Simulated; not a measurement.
This script for a single point in a Gaussian basis of Cl3H2NSi, SMILES N[Si](Cl)(Cl)Cl with the Python package of the program (0.2.0) holds a mistake.

`cl3h2nsi_energy.py`
```python
'''Single point of Cl3H2NSi.'''

import json

import dft as az
from ase import Atoms
import numpy as np


def main() -> None:
    atoms = Atoms(['N', 'Si', 'Cl', 'Cl', 'Cl', 'H', 'H'], positions=[
        (0.0607, 0.996, 0.5878),
        (-0.0767, -0.3166, -0.4288),
        (0.3307, -1.978, 0.6376),
        (-1.8568, -0.5466, -1.2086),
        (1.2637, -0.2119, -1.9695),
        (0.9423, 1.0882, 0.9814),
        (-0.6026, 0.901, 1.3543),
    ])
    cl3h2nsi = az.Crystal.molecule_from_ase(atoms)

    base = (
        cl3h2nsi.calculation()
        .basis(gaussian='cc-pVDZ')
        .functional('b3lyp', dispersion='d4')
        .charge(0.5)
        .forces()
    )
    print(base.to_yaml())
    outcome = base.run()
    r = outcome.report

    print(f'E = {r["free_energy_ev"]:.6f} eV = {r["free_energy_ev"] / 27.211386246:.7f} Ha')
    print('converged:', r['converged'], ' doubts:', r['published_state_doubts'] or 'none')

    symbols = [site.symbol for site in cl3h2nsi.cartesian_sites]
    forces = np.array(r['forces_ev_ang'])
    print('largest force', round(float(np.linalg.norm(forces, axis=1).max()), 4), 'eV/A, rms', round(float(np.sqrt((forces ** 2).mean())), 4))

    charges = r['charge_distribution']
    print('dipole moment', round(4.803205 * float(np.linalg.norm(charges['dipole_moment_e_ang'])), 3), 'D')
    print('Mulliken:', [(s, round(q, 3)) for s, q in zip(symbols, charges['mulliken_charges_e'])])
    with open('cl3h2nsi.json', 'w') as handle:
        json.dump({k: r[k] for k in ('free_energy_ev', 'reference_energy_ev', 'n_occupied', 'n_virtual')}, handle, indent=1)


if __name__ == '__main__':
    main()
```

```console
$ python cl3h2nsi_energy.py
crystal:
  periodic: [false, false, false]
  atoms:
    - { symbol: "N", position_ang: [0.0607, 0.996, 0.5878] }
    - { symbol: Si, position_ang: [-0.0767, -0.3166, -0.4288] }
    - { symbol: Cl, position_ang: [0.3307, -1.978, 0.6376] }
    - { symbol: Cl, position_ang: [-1.8568, -0.5466, -1.2086] }
    - { symbol: Cl, position_ang: [1.2637, -0.2119, -1.9695] }
    - { symbol: H, position_ang: [0.9423, 1.0882, 0.9814] }
    - { symbol: H, position_ang: [-0.6026, 0.901, 1.3543] }
basis:
  gaussian:
    orbitals: cc-pVDZ
hamiltonian:
  xc: b3lyp
  dispersion: d4
total_charge: 0.5
output:
  forces: true

Traceback (most recent call last):
  File "cl3h2nsi_energy.py", line 48, in <module>
    main()
    ~~~~^^
  File "cl3h2nsi_energy.py", line 30, in main
    outcome = base.run()
  ...
dft.RefusalError: invalid value for `total_charge`: a molecule in open space takes a whole number
```
(Library frames cut from the traceback.)

Find the fault and give the corrected script.

The fault: a molecule's charge must be whole. The correction:

```diff
--- before
+++ after
@@ -25,3 +25,2 @@
         .functional('b3lyp', dispersion='d4')
-        .charge(0.5)
         .forces()
```

The mended script runs so:

```console
$ python cl3h2nsi_energy.py
crystal:
  periodic: [false, false, false]
  atoms:
    - { symbol: "N", position_ang: [0.0607, 0.996, 0.5878] }
    - { symbol: Si, position_ang: [-0.0767, -0.3166, -0.4288] }
    - { symbol: Cl, position_ang: [0.3307, -1.978, 0.6376] }
    - { symbol: Cl, position_ang: [-1.8568, -0.5466, -1.2086] }
    - { symbol: Cl, position_ang: [1.2637, -0.2119, -1.9695] }
    - { symbol: H, position_ang: [0.9423, 1.0882, 0.9814] }
    - { symbol: H, position_ang: [-0.6026, 0.901, 1.3543] }
basis:
  gaussian:
    orbitals: cc-pVDZ
hamiltonian:
  xc: b3lyp
  dispersion: d4
output:
  forces: true

E = -46975.009007 eV = -1726.2997402 Ha
converged: True  doubts: none
largest force 2.6662 eV/A, rms 1.149
dipole moment 2.222 D
Mulliken: [('N', -0.162), ('Si', 0.473), ('Cl', -0.191), ('Cl', -0.126), ('Cl', -0.188), ('H', 0.09), ('H', 0.104)]
```

File `cl3h2nsi.json` afterwards:
```json
{
 "free_energy_ev": -46975.009006927095,
 "reference_energy_ev": -46974.55256272151,
 "n_occupied": [
  37,
  37
 ],
 "n_virtual": [
  59,
  59
 ]
}
```

Caveats:
- Total energies depend on the basis set; only differences at equal settings carry meaning.
- The geometry is a force-field or estimated start, not a minimum of this method, and the basis set is short of its limit.
- b3lyp holds the VWN-RPA fit, as in Gaussian; the form of ORCA and Turbomole is b3lyp5.
- The whole script took 6 s on 1 thread of Arm Neoverse V2, with other jobs on the host, peak memory 0.29 GiB.

(A comment or docstring line of the script was reworded after the run, the code is as it ran; lines on the test bed's own set-up are left out of the output.)
